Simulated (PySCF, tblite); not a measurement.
**C₇H₁₀ClFO: geometry, infrared bands and NMR shifts**

What infrared bands and NMR shifts should C₇H₁₀ClFO (`CC[C@]1(C(=O)Cl)C[C@H](F)C1`) show?

Programs: tblite 0.8.0 and PySCF 2.14.0, with density-fitted response routines of our own. Each step states its level of theory. These are calculated values for one molecule in the gas phase, unless marked as measured. Atoms count from 0, in the outputs and in this text.

## Step 1: Starting geometry

20 atoms, charge 0, multiplicity 1; geometry from: force field or distance geometry start.

Bonds of the start (Å): C0–C1 1.53, C1–C2 1.52, C2–C3 1.60, C3–O4 1.22, C3–Cl5 1.75, C2–C6 1.57, C6–C7 1.54, C7–F8 1.36, C7–C9 1.53, C9–C2 1.57, C0–H10 1.09, C0–H11 1.09, C0–H12 1.09, C1–H13 1.10, C1–H14 1.11, C6–H15 1.11, C6–H16 1.09, C7–H17 1.11, C9–H18 1.10, C9–H19 1.10.

## Step 2: Optimising the geometry with GFN2-xTB

Job settings and geometry (Å):

```
{"job": {"kind": "relax", "xc": "GFN2-xTB", "basis": "xTB"}, "charge": 0, "multiplicity": 1}
C      2.249600     0.021100     0.513900
C      0.797500     0.104400     0.996300
C     -0.187900     0.342400    -0.142100
C      0.125600     1.675500    -0.964700
O      0.655100     1.687200    -2.059700
Cl    -0.371700     3.093500    -0.076700
C     -1.689600     0.190300     0.302900
C     -1.640200    -1.280600    -0.136100
F     -1.373900    -2.181600     0.841500
C     -0.457500    -0.918800    -1.036100
H      2.365600    -0.763900    -0.236900
H      2.559200     0.966900     0.070900
H      2.907000    -0.193200     1.361600
H      0.569700    -0.831500     1.532100
H      0.718000     0.912700     1.749100
H     -1.891400     0.342600     1.383800
H     -2.405400     0.790000    -0.265100
H     -2.535400    -1.595300    -0.706200
H     -0.748100    -0.686500    -2.066300
H      0.348600    -1.664400    -1.065200
```

The run is started by

```console
OMP_NUM_THREADS=1 python probes_run.py task.json out
```

One launch serves the whole session: the jobs run in the order shown.

Log:

```text
step      E/eV     max force
  0    -909.51050    2.706
  1    -909.68315    3.214
  2    -909.76389    1.134
  3    -909.80202    0.545
  4    -909.82400    0.295
  5    -909.83499    0.293
  6    -909.84483    0.224
  7    -909.85141    0.188
  8    -909.85634    0.204
  9    -909.85941    0.165
 10    -909.86148    0.100
 11    -909.86320    0.093
 12    -909.86509    0.114
 13    -909.86726    0.144
 14    -909.86967    0.119
 15    -909.87210    0.148
 16    -909.87433    0.141
 17    -909.87640    0.163
 18    -909.87843    0.132
 19    -909.88050    0.116
 20    -909.88267    0.123
 21    -909.88479    0.131
 22    -909.88668    0.131
 23    -909.88841    0.105
 24    -909.89013    0.102
 25    -909.89195    0.137
 26    -909.89404    0.179
 27    -909.89645    0.162
 28    -909.89892    0.096
 29    -909.90112    0.094
 30    -909.90300    0.100
 31    -909.90473    0.107
 32    -909.90650    0.101
 33    -909.90842    0.088
 34    -909.91042    0.088
 35    -909.91248    0.104
 36    -909.91461    0.106
 37    -909.91658    0.090
 38    -909.91740    0.165
 39    -909.91914    0.140
 40    -909.92058    0.091
 41    -909.92236    0.084
 42    -909.92332    0.078
 43    -909.92437    0.068
 44    -909.92518    0.063
 45    -909.92571    0.060
 46    -909.92604    0.053
 47    -909.92629    0.049
 48    -909.92656    0.034
 49    -909.92680    0.038
 50    -909.92714    0.052
 51    -909.92745    0.053
 52    -909.92782    0.045
 53    -909.92819    0.043
 54    -909.92857    0.042
 55    -909.92891    0.049
 56    -909.92920    0.047
 57    -909.92941    0.036
 58    -909.92930    0.070
 59    -909.92965    0.028
 60    -909.92975    0.026
 61    -909.93009    0.029
 62    -909.93034    0.033
 63    -909.93068    0.034
 64    -909.93098    0.037
 65    -909.93121    0.036
 66    -909.93136    0.044
 67    -909.93139    0.028
 68    -909.93157    0.024
 69    -909.93166    0.026
 70    -909.93180    0.022
 71    -909.93187    0.023
 72    -909.93199    0.025
 73    -909.93206    0.024
 74    -909.93216    0.023
 75    -909.93232    0.026
 76    -909.93254    0.031
 77    -909.93278    0.032
 78    -909.93295    0.026
 79    -909.93307    0.026
 80    -909.93317    0.023
 81    -909.93328    0.019
 82    -909.93336    0.022
 83    -909.93342    0.018
 84    -909.93346    0.013
 85    -909.93349    0.011
 86    -909.93352    0.013
 87    -909.93355    0.014
 88    -909.93359    0.017
 89    -909.93363    0.015
 90    -909.93369    0.019
 91    -909.93376    0.020
 92    -909.93385    0.017
 93    -909.93391    0.016
 94    -909.93395    0.013
 95    -909.93397    0.011
 96    -909.93399    0.012
 97    -909.93402    0.009
```

Relaxation path: (not every step is listed)

```csv
step,energy from step 0 (eV),largest force (eV/Å)
0,0.0000,2.7058
1,-0.1726,3.2145
2,-0.2534,1.1335
3,-0.2915,0.5450
4,-0.3135,0.2954
5,-0.3245,0.2932
6,-0.3343,0.2236
7,-0.3409,0.1877
8,-0.3458,0.2041
16,-0.3638,0.1413
24,-0.3796,0.1019
32,-0.3960,0.1015
40,-0.4101,0.0912
48,-0.4161,0.0340
56,-0.4187,0.0467
64,-0.4205,0.0366
72,-0.4215,0.0245
80,-0.4227,0.0234
88,-0.4231,0.0173
92,-0.4234,0.0175
93,-0.4234,0.0164
94,-0.4235,0.0125
95,-0.4235,0.0114
96,-0.4235,0.0120
97,-0.4235,0.0093
```

Close pairs (by a distance rule), those that changed most:

```csv
bond,before (Å),after (Å),change (Å)
C2–C3,1.598,1.497,-0.100
C3–O4,1.216,1.184,-0.032
C3–Cl5,1.745,1.773,+0.028
C2–C9,1.569,1.545,-0.024
C2–C6,1.574,1.550,-0.024
C6–H15,1.110,1.088,-0.022
C7–F8,1.356,1.373,+0.017
C1–H14,1.107,1.091,-0.016
```

The next job starts from the end point, and lists it.

## Step 3: Harmonic vibrations with GFN2-xTB

Job settings and geometry (Å):

```
{"job": {"kind": "ir", "xc": "GFN2-xTB", "basis": "xTB"}, "charge": 0, "multiplicity": 1}
C      2.310328     0.211821     0.437111
C      0.905408     0.211272     1.028866
C     -0.176938     0.227583    -0.053621
C     -0.012989     1.414511    -0.951402
O      0.210229     1.436423    -2.114275
Cl    -0.229407     2.941143    -0.075645
C     -1.630632     0.095561     0.468093
C     -1.842057    -1.105154    -0.460843
F     -2.230938    -2.248045     0.192695
C     -0.360129    -1.083237    -0.851529
H      2.446113    -0.632791    -0.234168
H      2.492634     1.125842    -0.123567
H      3.049960     0.143665     1.230970
H      0.762492    -0.684720     1.636043
H      0.774592     1.081190     1.674913
H     -1.672680    -0.186367     1.517798
H     -2.280224     0.950109     0.298275
H     -2.552250    -0.957069    -1.277685
H     -0.155782    -1.008852    -1.916384
H      0.187121    -1.922206    -0.428683
```

Log:

```text
mode    cm-1     km/mol
  1      35.3      5.36
  2      43.7      0.01
  3      88.2      0.30
  4     149.4      3.99
  5     169.2      1.45
  6     201.0      0.53
  7     244.7      1.15
  8     275.4      4.58
  9     356.2      1.78
 10     373.9      4.08
 11     431.2      4.99
 12     444.5      6.47
 13     459.9      6.74
 14     570.5      3.38
 15     638.7     22.05
 16     695.9     43.54
 17     819.0      5.77
 18     823.1     67.32
 19     859.6     11.98
 20     899.3     40.13
 21     933.5     97.90
 22    1006.5      5.86
 23    1026.8      5.99
 24    1038.8     11.02
 25    1053.9     12.82
 26    1079.1      3.40
 27    1085.9     15.62
 28    1132.7      4.76
 29    1150.7     34.41
 30    1191.7     28.12
 31    1214.7      2.65
 32    1226.4      3.56
 33    1232.1      1.15
 34    1253.2      3.94
 35    1277.2      2.97
 36    1306.5     45.36
 37    1329.6      5.31
 38    1418.0      7.83
 39    1439.9      9.49
 40    1452.4      0.98
 41    1480.6      5.03
 42    1497.6      3.43
 43    1501.0      1.50
 44    1826.4    367.24
 45    2956.9     25.57
 46    2981.2     24.00
 47    2993.3     17.24
 48    3028.0      7.26
 49    3029.3     10.36
 50    3033.4     13.60
 51    3034.9      8.61
 52    3039.5     43.66
 53    3043.4     28.91
 54    3047.8     16.96
```

Hardware: 1 thread of Intel Xeon Platinum 8488C, shared host.

Which atoms move in the most intense modes:

```
cm⁻¹  km/mol                                atoms
 696    43.5                     C3 28 %, C6 18 %
 823    67.3                    C3 21 %, H13 14 %
 899    40.1  C9 16 %, C6 13 %, C3 12 %, H18 11 %
 934    97.9   C9 18 %, C6 18 %, C3 13 %, F8 11 %
1151    34.4                    C7 30 %, H17 13 %
1306    45.4                    H17 51 %, C7 24 %
1826   367.2                     C3 60 %, O4 40 %
3040    43.7                   H11 73 %, H10 14 %
```

## Step 4: Nuclear shieldings: PBE0/pcSseg-1

The job, as its differences from that of step 3:

```diff
@@ -1,2 +1,2 @@
-{"job": {"kind": "ir", "xc": "GFN2-xTB", "basis": "xTB"}, "charge": 0, "multiplicity": 1}
+{"job": {"kind": "nmr", "xc": "PBE0", "basis": "pcSseg-1"}, "charge": 0, "multiplicity": 1}
 C      2.310328     0.211821     0.437111
```

With the program's defaults for keys left out, this is: GIAO PBE0/pcSseg-1 NMR shielding, non-relativistic, gas phase.

Log:

```text
coarse grid: 17600 points
cycle   1  E = -907.0535536808  dE =  1.494e+00  |g| = 9.297e-01  |ddm| = 4.093e+00
cycle   2  E = -906.5590937053  dE =  4.945e-01  |g| = 1.895e+00  |ddm| = 2.030e+00
cycle   3  E = -907.2075327038  dE = -6.484e-01  |g| = 2.603e-01  |ddm| = 1.562e+00
cycle   4  E = -907.2210277825  dE = -1.350e-02  |g| = 8.314e-02  |ddm| = 2.943e-01
cycle   5  E = -907.2221613951  dE = -1.134e-03  |g| = 2.294e-02  |ddm| = 7.720e-02
cycle   6  E = -907.2222669760  dE = -1.056e-04  |g| = 6.587e-03  |ddm| = 2.636e-02
cycle   7  E = -907.2222756966  dE = -8.721e-06  |g| = 1.946e-03  |ddm| = 7.579e-03
final grid: 166736 points
cycle   8  E = -907.3014279612  dE = -5.371e-05  |g| = 1.517e-02  |ddm| = 5.107e-02
cycle   9  E = -907.3013230338  dE =  1.049e-04  |g| = 2.796e-02  |ddm| = 3.436e-02
cycle  10  E = -907.3014733195  dE = -1.503e-04  |g| = 3.606e-03  |ddm| = 2.309e-02
cycle  11  E = -907.3014759612  dE = -2.642e-06  |g| = 5.290e-04  |ddm| = 2.952e-03
cycle  12  E = -907.3014760005  dE = -3.932e-08  |g| = 2.173e-04  |ddm| = 6.041e-04
cycle  13  E = -907.3014760084  dE = -7.889e-09  |g| = 3.957e-05  |ddm| = 1.842e-04
cycle  14  E = -907.3014760087  dE = -2.858e-10  |g| = 1.270e-05  |ddm| = 5.664e-05
converged SCF energy = -907.3014760087

GIAO shielding tensors (ppm)
atom      isotropic    diamagn.    paramagn.     s11        s22        s33       span
  0 C      175.764     247.427     -71.663    165.155    175.048    187.090     21.935
  1 C      147.725     244.046     -96.321    133.290    140.168    169.716     36.427
  2 C      135.714     254.589    -118.876    118.352    129.670    159.120     40.768
  3 C       -3.644     250.533    -254.177   -114.440     39.384     64.123    178.563
  4 O     -263.103     398.692    -661.795   -645.759   -390.152    246.601    892.360
  5 Cl     546.875    1147.397    -600.522    178.060    507.354    955.212    777.152
  6 C      141.333     248.115    -106.782    120.036    133.639    170.323     50.287
  7 C      102.439     249.219    -146.781     64.896     81.265    161.154     96.258
  8 F      359.606     470.035    -110.430    324.468    371.884    382.464     57.996
  9 C      148.075     248.597    -100.522    129.665    143.437    171.122     41.457
 10 H       30.803      30.520       0.283     26.104     30.198     36.108     10.004
 11 H       31.029      29.565       1.464     25.766     31.022     36.299     10.532
 12 H       30.648      27.711       2.938     25.778     27.219     38.949     13.171
 13 H       29.981      31.560      -1.579     25.639     29.681     34.623      8.984
 14 H       29.282      30.549      -1.267     26.068     28.864     32.915      6.847
 15 H       29.296      30.402      -1.106     26.339     28.403     33.145      6.806
 16 H       28.802      30.353      -1.550     24.667     29.180     32.561      7.894
 17 H       26.674      30.067      -3.393     22.223     28.321     29.478      7.255
 18 H       28.478      31.439      -2.961     25.183     27.334     32.917      7.734
 19 H       29.678      31.351      -1.673     26.152     29.104     33.777      7.625
```

It took 60 s on 1 thread of Intel Xeon Platinum 8488C, shared host; peak memory 1 GiB.

The references, computed at this level on geometries of the same kind, shield at (ppm): 1H TMS 31.72, 13C TMS 186.9, 19F CFCl3 170.9, 17O H2O 336.1, 35Cl HCl 950. Their shielding less the atom's gives the shift. The references are single molecules in the gas phase, so shifts against H2O, NH3, PH3, H3PO4 or CFCl3 are not on the usual liquid scales and can be off by tens of ppm. Atoms listed in one row are averaged.

| atoms | environment | σ (ppm) | δ (ppm) | δ scaled to CDCl3 |
| --- | --- | --- | --- | --- |
| C3 | carbonyl carbon | -3.6 | 190.6 | 184.1 |
| C7 | sp3 CH bonded to F | 102.4 | 84.5 | 80.5 |
| C2 | quaternary sp3 carbon α to a carbonyl | 135.7 | 51.2 | 48.1 |
| C6, C9 | sp3 CH2 in a ring | 144.7 | 42.2 | 39.3 |
| C1 | sp3 CH2 | 147.7 | 39.2 | 36.3 |
| C0 | methyl carbon | 175.8 | 11.2 | 9.0 |
| H17 | hydrogen on an sp3 CH bonded to F | 26.67 | 5.04 | 4.86 |
| H16, H18 | hydrogen on an sp3 CH2 in a ring | 28.64 | 3.08 | 3.01 |
| H15, H19 | hydrogen on an sp3 CH2 in a ring | 29.49 | 2.23 | 2.21 |
| H13, H14 | hydrogen on an sp3 CH2 | 29.63 | 2.09 | 2.07 |
| H10, H11, H12 | hydrogen on a methyl carbon | 30.83 | 0.89 | 0.94 |
| O4 | carbonyl oxygen | -263.1 | 599.2 | – |
| Cl5 | chlorine bonded to C | 547 | 403 | – |
| F8 | fluorine on an sp3 carbon | 359.6 | -188.7 | – |

The scaled column applies a straight-line fit of computed shieldings to shifts measured in CDCl3, with any fitted terms for Cl, Br or S neighbours, and one for carbons that bear F (root-mean-square error 0.16 ppm for H, 1.9 ppm for C).

The run also stored atomic charges by several schemes (e):

| atoms | Mulliken | IAO | Hirshfeld | ESP fit |
| --- | --- | --- | --- | --- |
| C0 | -0.26 | -0.42 | -0.12 | -0.30 |
| C1 | -0.11 | -0.25 | -0.07 | -0.05 |
| C2 | -0.74 | -0.02 | 0.01 | 0.39 |
| C3 | 0.40 | 0.36 | 0.19 | 0.35 |
| O4 | -0.29 | -0.35 | -0.19 | -0.37 |
| Cl5 | -0.11 | -0.10 | -0.04 | -0.16 |
| C6, C9 | 0.00 | -0.29 | -0.08 | -0.42 |
| C7 | 0.15 | 0.19 | 0.07 | 0.49 |
| F8 | -0.33 | -0.32 | -0.12 | -0.31 |

Mayer bond orders: C0–C1 1.06, C1–C2 0.99, C2–C3 0.87, C3–O4 2.08, C3–Cl5 0.96, C2–C6 0.97, C6–C7 1.02, C7–F8 0.88, C7–C9 1.03, C9–C2 0.98.

Ring of atoms C2, C6, C7, C9: NICS(0) -2.2, NICS(1) -1.5, NICS(1)zz 3.1 ppm (means of both faces; NICS(1) differs between them: -2.7 and -0.4).

## Step 5: Summary of results

| quantity | value |
| --- | --- |
| strongest single infrared mode (GFN2-xTB) | 1826 cm⁻¹, 367 km/mol |
| zero-point energy (GFN2-xTB) | 98.5 kcal/mol |
| 13C shifts against TMS (PBE0/pcSseg-1, means over atoms taken as alike) | 190.6, 84.5, 51.2, 42.2, 39.2, 11.2 ppm |
| 1H shifts against TMS (PBE0/pcSseg-1, means over atoms taken as alike) | 5.04, 3.08, 2.23, 2.09, 0.89 ppm |
| 17O shifts against H2O (PBE0/pcSseg-1) | 599.2 ppm |
| 35Cl shifts against HCl (PBE0/pcSseg-1) | 403 ppm |
| 19F shifts against CFCl3 (PBE0/pcSseg-1) | -188.7 ppm |

What this shows: Relaxing lowered the energy by 0.424 eV in 97 steps; the close pair that moved most is C2–C3, from 1.598 to 1.497 Å. All 54 modes are real, so the xTB geometry is a minimum. The strongest single mode, at 1826 cm⁻¹, moves mainly C3 and O4. GFN2-xTB is a fitted tight-binding method: band positions and strengths are rough. Its intensities can rank the bands wrongly. H17 (hydrogen on an sp3 CH bonded to F) lies farthest downfield among hydrogen, at 5.04 ppm; its carbon carries F, an electronegative neighbour. At PBE0/pcSseg-1: The largest span, 892 ppm, is at O4, where the paramagnetic term is -662 ppm.
